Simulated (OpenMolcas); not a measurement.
# A workflow on C2H3BrO (acetyl bromide)

Wanted: a single-point energy (HF/6-31G*), then the energy (CASSCF(4,4)/6-31G*), then the energy (CASPT2(4,4)/6-31G*) of C2H3BrO (acetyl bromide). 

The calculation is run with OpenMolcas 26.06.

## Step 1: The molecule

C2H3BrO: 7 atoms, total charge 0, spin state singlet. As SMILES, `CC(=O)Br`. The shape is that of a GFN2-xTB optimisation.

Bond lengths: C1–C2 1.480 Å, C2–O3 1.177 Å, C2–Br4 1.984 Å, C1–H5 1.088 Å, C1–H6 1.089 Å, C1–H7 1.089 Å. Angles: C1–C2–O3 130.6°, C1–C2–Br4 111.0°, O3–C2–Br4 118.5°, C2–C1–H5 109.9°, C2–C1–H6 109.6°, C2–C1–H7 109.6°, H5–C1–H6 110.1°, H5–C1–H7 110.1°, H6–C1–H7 107.5°.

## Step 2: The energy at HF/6-31G(d) (RICD fitting, Cartesian functions) (run 1)

input.xyz

```xyz
7

C      0.315980     0.586790     0.221930
C     -0.342110    -0.726980     0.045430
O     -0.620590    -1.556010     0.833840
Br    -0.787480    -1.047570    -1.860970
H      0.554180     0.743000     1.272290
H     -0.344200     1.376590    -0.134250
H      1.224230     0.624170    -0.378270
```

step1.input

```
&GATEWAY
Coord=input.xyz
Basis=6-31G*
Group=NoSym
RICD
&SEWARD
&SCF
PrOrbitals=1 1
```

Command:

```console
export MOLCAS_MEM=1860
pymolcas step1.input > step1.log
```

Log:

```text
--- Start Module: gateway ---
[...]
--- Stop Module: gateway /rc=_RC_ALL_IS_WELL_ ---
[...]
--- Start Module: seward ---
[...]
      Basis functions           86
--- Stop Module: seward /rc=_RC_ALL_IS_WELL_ ---
--- Start Module: scf ---
[...]
       Convergence after  12 Iterations
[...]
::    Total SCF energy                              -2724.4503067225
[...]
      Total spin, S                                     0.0000000000
[...]
      Total electronic charge=   58.000000
      Total            charge=   -0.000000
[...]
      Dipole Moment (debye):
      Origin of the operator (angstrom)=   -0.5818   -0.8732   -1.0625
                   X=  1.4482E+00               Y=  2.8569E+00               Z=  4.9200E-01           Total=  3.2406E+00
      Quadrupole Moment (debye*angstrom):
[...]
--- Stop Module: scf /rc=_RC_ALL_IS_WELL_ ---
[...]
```

Run time: 4.2 s. Hardware: 1 thread of Arm Neoverse V2, shared host; peak memory 0.11 GiB.

## Step 3: A single-point energy at CASSCF(4,4)/6-31G(d) (RICD fitting, Cartesian functions) (run 2)

input.xyz is that of step 2.

step2.inp

```
&GATEWAY
Coord = input.xyz
Basis = 6-31G*
Group = NoSym
RICD
&SEWARD
&RASSCF
FileOrb = $CurrDir/step1.ScfOrb
Spin = 1
Nactel = 4 0 0
Inactive = 27
Ras2 = 4
OrbListing = Nothing
```

Command:

```console
export MOLCAS_MEM=1860
pymolcas step2.inp > step2.log
```

Log:

```text
--- Start Module: gateway ---
[...]
--- Stop Module: gateway /rc=_RC_ALL_IS_WELL_ ---
[...]
--- Start Module: seward ---
[...]
      Basis functions           86
--- Stop Module: seward /rc=_RC_ALL_IS_WELL_ ---
--- Start Module: rasscf ---
[...]
      Number of active orbitals                  4
[...]
      Spin quantum number                      0.0
[...]
      Active orbitals                            4
[...]
      Number of CSFs                            20
[...]
      Number of root(s) required                 1
[...]
      Convergence after 24 iterations
[...]
      printout of CI-coefficients larger than  0.05 for root  1
      energy=   -2724.501047
      conf/sym  1111     Coeff  Weight
             1  2200  -0.97490 0.95043
             8  2002   0.12098 0.01464
            12  0220   0.17862 0.03190
      Natural orbitals and occupation numbers for root  1
      sym 1:   1.932657   1.967093   0.067490   0.032760
      ************************************************************************************************************************
      *                                                    Final results                                                     *
[...]
::    RASSCF root number  1 Total energy:  -2724.50104729
[...]
      Total electronic charge=   58.000000
      Total            charge=   -0.000000
[...]
      Dipole Moment (debye):
      Origin of the operator (angstrom)=   -0.5818   -0.8732   -1.0625
                   X=  1.2762E+00               Y=  2.4821E+00               Z=  5.4530E-01           Total=  2.8438E+00
      Quadrupole Moment (debye*angstrom):
[...]
--- Stop Module: rasscf /rc=_RC_ALL_IS_WELL_ ---
[...]
```

It took 6.9 s on 1 thread of Arm Neoverse V2, shared host; peak memory 0.11 GiB.

## Step 4: The energy at CASPT2(4,4)/6-31G(d) (RICD fitting, Cartesian functions, ipea shift 0.25 Eh, pt2 variant SS) (run 3)

input.xyz is that of step 3.

step3.inp

```
* C2H3BrO CASPT2
>>> EXPORT MOLCAS_PRINT=2

&GATEWAY
  COORD = input.xyz
  BASIS = 6-31G*
  GROUP = NoSym
  RICD

&SEWARD

&RASSCF
  FILEORB = $CurrDir/step2.RasOrb
  SPIN = 1
  NACTEL = 4 0 0
  INACTIVE = 27
  RAS2 = 4
  ORBLISTING = Nothing

&CASPT2
  IMAGINARY = 0.2
```

Command:

```console
export MOLCAS_MEM=1860
pymolcas step3.inp > step3.log
```

Log:

```text
--- Start Module: gateway ---
[...]
--- Stop Module: gateway /rc=_RC_ALL_IS_WELL_ ---
[...]
      Basis functions           86
[...]
--- Start Module: rasscf ---
[...]
      Number of active orbitals                  4
[...]
      Spin quantum number                      0.0
[...]
      Active orbitals                            4
[...]
      Number of CSFs                            20
[...]
      Number of root(s) required                 1
[...]
      Convergence after  4 iterations
[...]
      printout of CI-coefficients larger than  0.05 for root  1
      energy=   -2724.501047
      conf/sym  1111     Coeff  Weight
             1  2200  -0.97490 0.95043
             8  2002   0.12098 0.01464
            12  0220   0.17862 0.03191
      Natural orbitals and occupation numbers for root  1
      sym 1:   1.932656   1.967093   0.067491   0.032760
      ************************************************************************************************************************
      *                                                    Final results                                                     *
[...]
::    RASSCF root number  1 Total energy:  -2724.50104729
[...]
      Total electronic charge=   58.000000
      Total            charge=   -0.000000
[...]
      Dipole Moment (debye):
      Origin of the operator (angstrom)=   -0.5818   -0.8732   -1.0625
                   X=  1.2762E+00               Y=  2.4821E+00               Z=  5.4526E-01           Total=  2.8437E+00
      Quadrupole Moment (debye*angstrom):
[...]
--- Stop Module: rasscf /rc=_RC_ALL_IS_WELL_ ---
[...]
--- Start Module: caspt2 ---
[...]
      E2 (Variational):          -0.4352683319
      Total energy:           -2724.9363156229
[...]
      Reference weight:           0.86978
[...]
::    CASPT2 Root  1     Total energy:  -2724.93631562
[...]
--- Stop Module: caspt2 /rc=_RC_ALL_IS_WELL_ ---
[...]
```

Run time: 4.8 s. Hardware: 1 thread of Arm Neoverse V2, shared host; peak memory 0.11 GiB.

## Step 5: Results

| quantity | value |
| --- | --- |
| run 1, HF/6-31G*: total energy | -2724.45031 Eh |
| run 1, HF/6-31G*: dipole moment | 3.24 D |
| run 1, HF/6-31G*: HOMO energy | -11.35 eV |
| run 1, HF/6-31G*: LUMO energy | 3.47 eV |
| run 1, HF/6-31G*: HOMO–LUMO gap | 14.82 eV |
| run 2, CASSCF(4,4)/6-31G*: total energy | -2724.50105 Eh |
| run 2, CASSCF(4,4)/6-31G*: dipole moment (CASSCF density) | 2.84 D |
| run 3, CASPT2(4,4)/6-31G*: total energy | -2724.93632 Eh |
| run 3, CASPT2(4,4)/6-31G*: dipole moment (CASSCF density) | 2.84 D |

In words: Mulliken charges (run 3, CASPT2(4,4)/6-31G*) of the CASSCF density run from -0.57 on C1 to +0.41 on C2.
